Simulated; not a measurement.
# Zr3Sc: one candidate structure, part 2 of 3

Where does Zr3Sc go from the start given, BiF3 (D0_3) type (Fm-3m, No. 225)?

DFT PBE, scalar-relativistic, plane waves, PAW. Earlier steps stand in the parts before.

### Step 4. The relaxation

input.yaml

```yaml
crystal:
  lattice:
    - [0.0, 3.5900586671, 3.5900586671]
    - [3.5900586671, 0.0, 3.5900586671]
    - [3.5900586671, 3.5900586671, 0.0]
  atoms:
    - { symbol: Zr, position: [0.5, 0.5, 0.5] }
    - { symbol: Zr, position: [0.25, 0.25, 0.25] }
    - { symbol: Zr, position: [0.75, 0.75, 0.75] }
    - { symbol: Sc, position: [0.0, 0.0, 0.0] }
basis:
  ecutwfc: 420
kpoints:
  mp_grid: { grid: [12, 12, 12] }
hamiltonian:
  xc: pbe
scf:
  occupations: { method: gaussian, width: 0.1 }
output:
  forces: true
  stress: true
  eigenvalues: true
relax:
  adjacent_minimum: "off"
  f_tol: 0.01
  max_steps: 80
  cell: { stress_tol: 0.05 }
```

Launch:

```sh
dft run input.yaml --threads 1 --pin off --max-ram 2560MiB --backend cpu --events-out ev --progress --plain --runs-dir out
```

Standard output:

```text
Warning: RAYON_NUM_THREADS=1 ignored (pool sized by the plan → 1); use --threads N
Engine: dft, aarch64-unknown-linux-gnu
Pseudopotentials: kind: paw
Pseudopotential: Zr, paw, valence charge 12, recommended cutoff 420 eV (normal), Zr.paw
Pseudopotential: Sc, paw, valence charge 11, recommended cutoff 420 eV (normal), Sc.paw
Functional definition: PBE
  parameter kappa = 0.804
  parameter beta = 0.06672455060314922
  exchange = pbe_x(kappa = kappa, mu = beta*pi^2/3)
  correlation = pbe_c(beta = beta)
Crystal: 4 atoms, lattice volume = 92.541 Å³
Basis set: ecut = 420 eV, 1807 PW (Γ), exchange–correlation on 72×72×72 points (8 copies of the dense FFT grid, shifted against one another)
Bands: 29, of which v1, the nominal top of the filled ones, is band 24 counted from 1 (23 counted from 0)
Symmetry: 48 space group operations
Space group: Fm-3m (ITA 225), of the structure as read, at distance tolerance 4.5e-5 Å
k-points: 72 of 1728
Non-local potential: Zr, projectors of the file, l = 0: 3, l = 1: 2, l = 2: 2, l = 3: 2
Non-local potential: Sc, projectors of the file, l = 0: 3, l = 1: 2, l = 2: 3, l = 3: 1
PAW form: soft (Blöchl's): semilocal exchange-correlation on the pseudo side does not see the compensation charge
PAW one-centre angular grid: Zr, 590 points (default); XC on 64 Gauss nodes
PAW one-centre angular grid: Sc, 590 points (default); XC on 64 Gauss nodes
Initial density: superposition of atomic densities (neutral atoms: chi_scale 0, normalization atom), corrected by the library's trained network
Initial wavefunctions: pseudopotential atomic-orbital guess
Functional: x = pbe(κ = 0.804, μ = 0.2195149727645171), c = pbe(β = 0.06672455060314922)
SCF iter   1: F=—  HF=-14686.904286 eV  |F-HF|=—  |Δ(HF+E_count)|=         —  Δρ=5.27e-3  dr2=7.05e-2  ethr=1.77e-3  ⟨swp⟩=4.1  Hψ=7846  notcnv=0
preconditioner: auto → Kerker (q_TF=auto, 2.437 Å⁻¹)  [metal: Δε(μ)=0.001 eV  Ē_g=2.418 eV  σ=0.100 eV  W_gap=0.01  n_scr=14 (ndim 8)  ℏωp=14.9 eV  f_vac=0.000  D(μ)=6.41/eV (n_scr^D=64)]
SCF iter   2: F=—  HF=-14686.896049 eV  |F-HF|=—  |Δ(HF+E_count)|=   8.24e-3  Δρ=2.42e-3  dr2=1.44e-2  ethr=1.50e-4  ⟨swp⟩=1.0  Hψ=2664  notcnv=0
SCF iter   3: F=—  HF=-14686.894325 eV  |F-HF|=—  |Δ(HF+E_count)|=   1.72e-3  Δρ=4.30e-4  dr2=1.42e-4  ethr=3.06e-5  ⟨swp⟩=2.0  Hψ=2540  notcnv=0
SCF iter   4: F=—  HF=-14686.894310 eV  |F-HF|=—  |Δ(HF+E_count)|=   1.47e-5  Δρ=9.95e-5  dr2=1.42e-5  ethr=3.01e-7  ⟨swp⟩=2.0  Hψ=3687  notcnv=0
SCF iter   5: F=—  HF=-14686.894303 eV  |F-HF|=—  |Δ(HF+E_count)|=   7.07e-6  Δρ=1.42e-5  dr2=1.33e-7  ethr=3.02e-8  ⟨swp⟩=2.0  Hψ=2654  notcnv=0
SCF iter   6: F=-14686.894303 eV  HF=-14686.894303 eV  |F-HF|=1.31e-9  |Δ(HF+E_count)|=   4.61e-8  Δρ=3.44e-6  dr2=7.02e-9  ethr=2.13e-10  ⟨swp⟩=6.0  Hψ=8348  notcnv=0
SCF 1 converged in 6 iterations: F = -14686.894303 eV  dr2 = 7.02e-9
relax step   1: F+E_penalty+E_count = -14686.89430299 eV  Δ(F+E_penalty+E_count) = +0.000e0 eV  max|allowed force component| = 1.735e-18 eV/Å  Δτ_max = 0.0000 Å  P = -0.125 GPa  Ω = 92.541 Å³  (6 SCF iters, dr2 threshold 1.00e-7 eV, accepted)
Crystal: 4 atoms, lattice volume = 92.262 Å³
Initial density: handed on by an earlier stage of this run
Initial wavefunctions: those handed on with the density
iter 1 solved again at ethr=1.71e-8 eV; its pass at ethr=3.10e-3 eV (dr2=8.04e-6 eV) is discarded
SCF iter   1: F=—  HF=-14686.894347 eV  |F-HF|=—  |Δ(HF+E_count)|=         —  Δρ=6.71e-5  dr2=8.55e-6  ethr=1.71e-8  ⟨swp⟩=2.0  Hψ=11216  notcnv=0
preconditioner: auto → Kerker (q_TF=auto, 2.438 Å⁻¹)  [metal: Δε(μ)=0.011 eV  Ē_g=2.418 eV  σ=0.100 eV  W_gap=0.06  n_scr=14 (ndim 8)  ℏωp=15.0 eV  f_vac=0.000  D(μ)=6.68/eV (n_scr^D=64)]
SCF iter   2: F=—  HF=-14686.894342 eV  |F-HF|=—  |Δ(HF+E_count)|=   4.92e-6  Δρ=3.28e-5  dr2=1.94e-6  ethr=1.71e-8  ⟨swp⟩=1.1  Hψ=2100  notcnv=0
iter 3 did not close the SCF: its close was put off for the readings that it lacked (scf_convergence_deferred on its scf_iter line)
SCF iter   3: F=-14686.894342 eV  HF=-14686.894342 eV  |F-HF|=8.83e-9  |Δ(HF+E_count)|=   7.46e-8  Δρ=4.83e-6  dr2=2.43e-8  ethr=4.13e-9  ⟨swp⟩=2.0  Hψ=2527  notcnv=0
iter 4 did not close the SCF: its close was put off for the readings that it lacked (scf_convergence_deferred on its scf_iter line)
SCF iter   4: F=-14686.894342 eV  HF=-14686.894342 eV  |F-HF|=1.62e-10  |Δ(HF+E_count)|=   1.79e-9  Δρ=7.70e-7  dr2=7.08e-10  ethr=5.17e-11  ⟨swp⟩=2.0  Hψ=3805  notcnv=0
iter 5 did not close the SCF: its close was put off for the readings that it lacked (scf_convergence_deferred on its scf_iter line)
SCF iter   5: F=-14686.894342 eV  HF=-14686.894342 eV  |F-HF|=1.09e-11  |Δ(HF+E_count)|=  1.71e-10  Δρ=1.55e-7  dr2=2.63e-11  ethr=1.51e-12  ⟨swp⟩=2.0  Hψ=2552  notcnv=0
SCF iter   6: F=-14686.894342 eV  HF=-14686.894342 eV  |F-HF|=0.00e0  |Δ(HF+E_count)|=  1.82e-12  Δρ=3.01e-8  dr2=9.78e-13  ethr=1.00e-12  ⟨swp⟩=2.0  Hψ=4608  notcnv=0
SCF 2 converged in 6 iterations: F = -14686.894342 eV  dr2 = 9.78e-13
relax step   2: F+E_penalty+E_count = -14686.89434178 eV  Δ(F+E_penalty+E_count) = -3.879e-5 eV  max|allowed force component| = 3.695e-18 eV/Å  Δτ_max = 0.0000 Å  P = +0.117 GPa  Ω = 92.262 Å³  energy of the carried Pulay correction = +3.117e-5 eV  (6 SCF iters, dr2 threshold 3.93e-8 eV, accepted)
Crystal: 4 atoms, lattice volume = 92.396 Å³
iter 1 solved again at ethr=4.05e-9 eV; its pass at ethr=3.10e-3 eV (dr2=1.90e-6 eV) is discarded
SCF iter   1: F=—  HF=-14686.894380 eV  |F-HF|=—  |Δ(HF+E_count)|=         —  Δρ=3.27e-5  dr2=2.02e-6  ethr=4.05e-9  ⟨swp⟩=2.0  Hψ=11234  notcnv=0
preconditioner: auto → Kerker (q_TF=auto, 2.438 Å⁻¹)  [metal: Δε(μ)=0.012 eV  Ē_g=2.415 eV  σ=0.100 eV  W_gap=0.07  n_scr=14 (ndim 8)  ℏωp=15.0 eV  f_vac=0.000  D(μ)=6.68/eV (n_scr^D=64)]
SCF iter   2: F=—  HF=-14686.894376 eV  |F-HF|=—  |Δ(HF+E_count)|=   4.59e-6  Δρ=1.60e-5  dr2=4.55e-7  ethr=4.05e-9  ⟨swp⟩=1.1  Hψ=2101  notcnv=0
iter 3 did not close the SCF: its close was put off for the readings that it lacked (scf_convergence_deferred on its scf_iter line)
SCF iter   3: F=-14686.894376 eV  HF=-14686.894376 eV  |F-HF|=1.86e-9  |Δ(HF+E_count)|=   1.70e-8  Δρ=2.28e-6  dr2=5.34e-9  ethr=9.67e-10  ⟨swp⟩=2.0  Hψ=2534  notcnv=0
iter 4 did not close the SCF: its close was put off for the readings that it lacked (scf_convergence_deferred on its scf_iter line)
SCF iter   4: F=-14686.894376 eV  HF=-14686.894376 eV  |F-HF|=3.09e-11  |Δ(HF+E_count)|=  3.64e-10  Δρ=3.63e-7  dr2=1.52e-10  ethr=1.14e-11  ⟨swp⟩=2.1  Hψ=3802  notcnv=0
iter 5 did not close the SCF: its close was put off for the readings that it lacked (scf_convergence_deferred on its scf_iter line)
SCF iter   5: F=-14686.894376 eV  HF=-14686.894376 eV  |F-HF|=5.46e-12  |Δ(HF+E_count)|=  4.18e-11  Δρ=7.26e-8  dr2=5.21e-12  ethr=1.00e-12  ⟨swp⟩=1.1  Hψ=2095  notcnv=0
SCF iter   6: F=-14686.894376 eV  HF=-14686.894376 eV  |F-HF|=3.64e-12  |Δ(HF+E_count)|=  1.82e-12  Δρ=1.40e-8  dr2=2.43e-13  ethr=1.00e-12  ⟨swp⟩=1.0  Hψ=4465  notcnv=0
SCF 3 converged in 6 iterations: F = -14686.894376 eV  dr2 = 2.43e-13
relax step   3: F+E_penalty+E_count = -14686.89437587 eV  Δ(F+E_penalty+E_count) = -3.409e-5 eV  max|allowed force component| = 1.626e-18 eV/Å  Δτ_max = 0.0000 Å  P = -0.000 GPa  Ω = 92.396 Å³  energy of the carried Pulay correction = +1.612e-5 eV  (6 SCF iters, dr2 threshold 3.43e-8 eV, accepted)
Initial wavefunctions: pseudopotential atomic-orbital guess (no wavefunctions were taken with the density)
iter 1 solved again at ethr=1.58e-8 eV; its pass at ethr=3.10e-3 eV (dr2=7.43e-6 eV) is discarded
SCF iter   1: F=—  HF=-14686.894367 eV  |F-HF|=—  |Δ(HF+E_count)|=         —  Δρ=1.48e-6  dr2=2.71e-10  ethr=1.58e-8  ⟨swp⟩=3.1  Hψ=13963  notcnv=0
eigensolver tolerance schedule: the retry pair's looser diagonalisation over-reported the residual by 27354.28 of it (diagonalisation noise at 0.16 of the residual, at the tolerance the schedule requests for it); recorded, not acted on — ethr = c·dr2/N_el stays at c = 1.0e-1
SCF iter   2: F=—  HF=-14686.894363 eV  |F-HF|=—  |Δ(HF+E_count)|=   4.04e-6  Δρ=7.87e-7  dr2=7.53e-11  ethr=1.00e-12  ⟨swp⟩=2.7  Hψ=4620  notcnv=0
iter 3 did not close the SCF: its close was put off for the readings that it lacked (scf_convergence_deferred on its scf_iter line)
SCF iter   3: F=-14686.894363 eV  HF=-14686.894363 eV  |F-HF|=1.82e-12  |Δ(HF+E_count)|=  1.00e-10  Δρ=1.00e-7  dr2=4.38e-12  ethr=1.00e-12  ⟨swp⟩=1.0  Hψ=2088  notcnv=0
iter 4 did not close the SCF: its close was put off for the readings that it lacked (scf_convergence_deferred on its scf_iter line)
SCF iter   4: F=-14686.894363 eV  HF=-14686.894363 eV  |F-HF|=1.82e-12  |Δ(HF+E_count)|=  1.82e-12  Δρ=2.06e-8  dr2=3.37e-13  ethr=1.00e-12  ⟨swp⟩=1.0  Hψ=2088  notcnv=0
iter 5 did not close the SCF: its close was put off for the readings that it lacked (scf_convergence_deferred on its scf_iter line)
SCF iter   5: F=-14686.894363 eV  HF=-14686.894363 eV  |F-HF|=0.00e0  |Δ(HF+E_count)|=    0.00e0  Δρ=6.77e-9  dr2=3.55e-14  ethr=1.00e-12  ⟨swp⟩=1.0  Hψ=2088  notcnv=0
iter 6 did not close the SCF: its close was put off for the readings that it lacked (scf_convergence_deferred on its scf_iter line)
SCF iter   6: F=-14686.894363 eV  HF=-14686.894363 eV  |F-HF|=3.64e-12  |Δ(HF+E_count)|=    0.00e0  Δρ=1.03e-9  dr2=1.31e-15  ethr=1.00e-12  ⟨swp⟩=1.0  Hψ=2088  notcnv=0
SCF iter   7: F=-14686.894363 eV  HF=-14686.894363 eV  |F-HF|=0.00e0  |Δ(HF+E_count)|=    0.00e0  Δρ=3.41e-10  dr2=1.49e-16  ethr=1.00e-12  ⟨swp⟩=1.2  Hψ=4482  notcnv=0
SCF 4 converged in 7 iterations: F = -14686.894363 eV  dr2 = 1.49e-16
relax step   4: F+E_penalty+E_count = -14686.89436309 eV  Δ(F+E_penalty+E_count) = +1.277e-5 eV  max|allowed force component| = 3.000e-18 eV/Å  Δτ_max = 0.0000 Å  P = -0.000 GPa  Ω = 92.396 Å³  stress off target by 2.40e-4 GPa  SCF on the basis re-selected at this cell (its energy is not comparable with the rows above)  (7 SCF iters)
basis re-selected at this cell: Δ(F+E_penalty+E_count) = +1.277e-5 eV, ΔP = -0.000 GPa vs the last step (what re-selecting the basis moved, of the pressure what is left beyond the Pulay correction that the steps carried, after the strain that the cell walked since its last selection, with what the two solves' SCF thresholds leave and, on support functions, any second-order correction that the steps lacked; it is no measure of the basis error at this ecutwfc). This SCF's stress stands 2.40e-4 GPa from its target on what of the cell is left free (relax.cell.stress_tol is 5.00e-2 GPa) and its largest allowed force component is 3.00e-18 eV/Å (relax.f_tol is 1.00e-2 eV/Å): within both
SCF converged after 7 iterations
Free energy (F): -14686.894363 eV
Harris-Foulkes:  -14686.894363 eV  (|F-HF|=0.00e0)
Internal energy: -14686.860967 eV  (E = F + TS)
E sigma→0 (E₀):  -14686.877665 eV
Entropy (-TS):   -0.033396 eV (-8.349 meV/atom)
Fermi energy:    12.914133 eV
--- Per-component energies (eV) ---
  E_band       = -445.970294
  E_kinetic    = 1259.910478
  E_local      = -2688.574305  (includes V_loc(G=0)·N_el)
  E_nonlocal   = 326.327913
  E_hartree    = 857.871749
  E_xc         = -588.590215
  E_vxc        = -701.055957  (∫ρ·V_xc dr)
  E_paw        = -9818.364687  (= ΣΔE_a)
  E_vpaw       = -358.322008  (= ΣTr[D̂ρ^β])
  E_aug_tail   = 0.000087  (compensation charges beyond the density's cutoff)
  E_ewald      = -4035.441988
  E_smearing   = -0.033396  (= −TS)
  E_closure    = 0.000000  (closes the sum)
  Σ components = -14686.894363   (vs F -14686.894363, Δ=0.00e0)
--- Forces (eV/Å), atoms counted from 1 ---
  atom   1  Zr     0.00000000    -0.00000000    -0.00000000
  atom   2  Zr     0.00000000    -0.00000000     0.00000000
  atom   3  Zr     0.00000000     0.00000000    -0.00000000
  atom   4  Sc    -0.00000000     0.00000000     0.00000000
  max |Σ_I F_I| component: 1.16e-18 eV/Å
--- Stress (GPa, compression-positive) ---
       -0.000240      -0.000000       0.000000
       -0.000000      -0.000240      -0.000000
        0.000000      -0.000000      -0.000240
  P = ⅓ Tr σ = -0.0002 GPa (-0.002 kbar)
--- Band table (eV; the first three rows and the last of 72) ---
  k-point 0: bands = ["-36.2765", "-35.5661", "-35.5094", "-35.2380", "-14.9461", "-14.9461", "-14.9461", "-13.6807", "-13.6807", "-13.6807", "-13.6721", "-13.6721", "-13.6721", "-13.1707", "-13.1707", "-13.1707", "7.5472", "10.6438", "10.6438", "12.1627", "12.1627", "12.1627", "12.7161", "12.7161", "12.7161", "14.2003", "14.2003", "14.2003", "16.2894"]
  k-point 1: bands = ["-36.2761", "-35.5647", "-35.5100", "-35.2393", "-14.9468", "-14.9468", "-14.9465", "-13.7268", "-13.7061", "-13.7061", "-13.6467", "-13.6467", "-13.6157", "-13.1812", "-13.1697", "-13.1697", "7.6329", "10.6963", "10.6963", "12.0514", "12.1637", "12.1637", "12.6785", "12.7255", "12.7255", "14.1576", "14.1576", "14.2865", "16.2583"]
  k-point 2: bands = ["-36.2752", "-35.5604", "-35.5117", "-35.2430", "-14.9488", "-14.9488", "-14.9475", "-13.7530", "-13.7335", "-13.7335", "-13.6198", "-13.6198", "-13.5670", "-13.2039", "-13.1669", "-13.1669", "7.8833", "10.8493", "10.8493", "11.8418", "12.1779", "12.1779", "12.4795", "12.7389", "12.7389", "14.0228", "14.0228", "14.5492", "16.1914"]
  k-point 71: bands = ["-36.2698", "-35.5271", "-35.5271", "-35.2680", "-14.9711", "-14.9536", "-14.9536", "-13.9086", "-13.7208", "-13.7208", "-13.6462", "-13.5000", "-13.4993", "-13.1985", "-13.1985", "-13.1333", "10.4984", "10.5871", "10.5871", "10.7894", "12.8233", "12.9205", "12.9205", "12.9994", "13.1491", "13.1491", "13.3510", "13.4133", "15.5051"]
--- Relaxed structure (3 steps of the walk, 3 accepted, 1 SCFs on fresh bases) ---
  F+E_penalty+E_count = -14686.89436309 eV   max|allowed force component| = 3.000e-18 eV/Å   (the final SCF, on the basis selected at the relaxed cell)
  cell:  # Å, volume = 92.3964 Å³
    - [-4.585834829606032e-34, 3.588186490986013, 3.588186490986013]
    - [3.588186490986013, 1.146458707401508e-34, 3.588186490986013]
    - [3.588186490986013, 3.588186490986013, -2.547686016447788e-35]
  atoms:
    - { symbol: Zr, position: [0.49999999999999994, 0.49999999999999994, 0.49999999999999994] }
    - { symbol: Zr, position: [0.24999999999999997, 0.24999999999999997, 0.24999999999999997] }
    - { symbol: Zr, position: [0.75, 0.75, 0.75] }
    - { symbol: Sc, position: [1.3505412627722407e-35, -1.0235474351283396e-35, -1.496356934912512e-35] }
```

Wall time 36 s (1 thread of Arm Neoverse V2, shared host); peak memory 0.47 GiB.

The steps of the relaxation:

```csv
step,energy from step 1 (eV/cell),largest force component (eV/Å),pressure (GPa),volume (Å³)
1,0.0000,0.0000,-0.13,92.54
2,0.0000,0.0000,0.12,92.26
3,-0.0001,0.0000,0.00,92.40
4,-0.0001,0.0000,0.00,92.40
```

Step 1 is the start. Step 4 repeats the geometry before it on a plane-wave basis chosen anew for that cell, so its energy need not be comparable with the rows above.

Lengths and angles in the start's conventional setting:

|  | before | after | change |
| --- | --- | --- | --- |
| a (Å) | 7.180 | 7.176 | -0.1 % |
| b (Å) | 7.180 | 7.176 | -0.1 % |
| c (Å) | 7.180 | 7.176 | -0.1 % |
| volume (Å³/atom) | 23.14 | 23.10 | -0.2 % |
| shortest distance (Å) | 3.109 | 3.107 | -0.1 % |
| space group (0.01 Å) | Fm-3m | Fm-3m | same |

The run keeps the 48 symmetry operations of the start, so it could not have lowered the symmetry.

### Step 5. Changing settings: hubbard.sites [{species: Sc, l: d, u_eff: 6.0}], hubbard.double_counting fll, eigensolver.kind davidson

input.yaml

```yaml
crystal:
  lattice:
    - [0.0, 3.588186491, 3.588186491]
    - [3.588186491, 0.0, 3.588186491]
    - [3.588186491, 3.588186491, 0.0]
  atoms:
    - { symbol: Zr, position: [0.5, 0.5, 0.5] }
    - { symbol: Zr, position: [0.25, 0.25, 0.25] }
    - { symbol: Zr, position: [0.75, 0.75, 0.75] }
    - { symbol: Sc, position: [0.0, 0.0, 0.0] }
basis:
  ecutwfc: 420
kpoints:
  mp_grid: { grid: [12, 12, 12] }
hamiltonian:
  xc: pbe
  hubbard: { sites: [{ species: Sc, l: d, u_eff: 6.0 }], double_counting: fll }
scf:
  occupations: { method: gaussian, width: 0.1 }
  eigensolver: { kind: davidson }
output:
  forces: true
  eigenvalues: true
  stress: true
```

Launch:

```sh
dft run input.yaml --threads 1 --pin off --max-ram 2560MiB --backend cpu --events-out ev --progress --plain --runs-dir out
```

Standard output, cut to the lines that bear on the results:

```text
Warning: RAYON_NUM_THREADS=1 ignored (pool sized by the plan → 1); use --threads N
Zr: projections on atomic orbitals take those of the free atom [Ar 3d10] 4s2 4p6 4d2 5s2, of charge +0.00 (hamiltonian.pseudopotentials.projection_atoms); the dataset's partial waves leave at most 4.4e-6 of an orbital's norm unspanned inside its sphere
[...]
  atom   1  Zr     0.00000000    -0.00000000    -0.00000000
  atom   2  Zr     0.00000000    -0.00000000     0.00000000
  atom   3  Zr    -0.00000000     0.00000000     0.00000000
  atom   4  Sc    -0.00000000     0.00000000     0.00000000
[...]
--- Stress (GPa, compression-positive) ---
        3.334731       0.000000      -0.000000
       -0.000000       3.334731      -0.000000
        0.000000      -0.000000       3.334731
  P = ⅓ Tr σ = 3.3347 GPa (33.347 kbar)
--- Band table (eV; the first three rows and the last of 72) ---
[...]
Occupation matrices written to <dir>
```

It took 20 s on 1 thread of Arm Neoverse V2, shared host; peak memory 0.59 GiB.

| run | ending | energy change | pressure (GPa) | gap (eV) | force (eV/Å) | cycles | time |
| --- | --- | --- | --- | --- | --- | --- | --- |
| step 4 | converged | 0 | 0.0 | 0.00 | 0.00 | - | 36 s |
| variant | converged | +970.5 meV/atom (U changed: no physical gain or loss) | 3.3 | 0.00 | 0.00 | 10 | 20 s |

Changing the Hubbard U and solver moves the energy by +970.5 meV/atom, and the pressure goes from 0.0 to 3.3 GPa. The U term adds an energy of its own, so the shift says nothing about which run is better.

### Step 6. Stability test: the unmoved cell on a coarse mesh

input.yaml

```yaml
crystal:
  lattice:
    - [-3.588186491, 0.0, -3.588186491]
    - [-3.588186491, -3.588186491, 0.0]
    - [-7.176372982, 3.588186491, 3.588186491]
  atoms:
    - { symbol: Zr, position: [0.25, 0.25, 0.25] }
    - { symbol: Zr, position: [0.75, 0.75, 0.75] }
    - { symbol: Zr, position: [0.625, 0.625, 0.125] }
    - { symbol: Zr, position: [0.125, 0.125, 0.625] }
    - { symbol: Zr, position: [0.875, 0.875, 0.375] }
    - { symbol: Zr, position: [0.375, 0.375, 0.875] }
    - { symbol: Sc, position: [1.0, 1.0, 0.0] }
    - { symbol: Sc, position: [0.5, 0.5, 0.5] }
basis:
  ecutwfc: 420
kpoints:
  mp_grid: { grid: [6, 6, 6] }
hamiltonian:
  xc: pbe
scf:
  occupations: { method: gaussian, width: 0.1 }
output:
  forces: true
  stress: true
  eigenvalues: true
```

Launch:

```sh
dft run input.yaml --threads 1 --pin off --max-ram 2560MiB --backend cpu --events-out ev --progress --plain --runs-dir out
```

Standard output, cut to the lines that bear on the results:

```text
Warning: RAYON_NUM_THREADS=1 ignored (pool sized by the plan → 1); use --threads N
[...]
[... 4 set-up lines as earlier in the session ...]
[...]
Crystal: 8 atoms, lattice volume = 184.793 Å³
[...]
  atom   5  Zr     0.00869656    -0.00869656    -0.00869656
  atom   6  Zr     0.00869656    -0.00869656    -0.00869656
  atom   7  Sc    -0.00000000     0.00000000     0.00000000
  atom   8  Sc    -0.00000000     0.00000000     0.00000000
[...]
--- Stress (GPa, compression-positive) ---
       -0.101446      -0.020864      -0.020864
       -0.020864      -0.101446       0.020864
       -0.020864       0.020864      -0.101446
  P = ⅓ Tr σ = -0.1014 GPa (-1.014 kbar)
--- Band table (eV; the first three rows and the last of 32) ---
[...]
```

It took 13 s on 1 thread of Arm Neoverse V2, shared host; peak memory 0.57 GiB.

The cell is 2 times the relaxed one, so that distortions of longer period can show.

(Continued in part 3 of 3.)
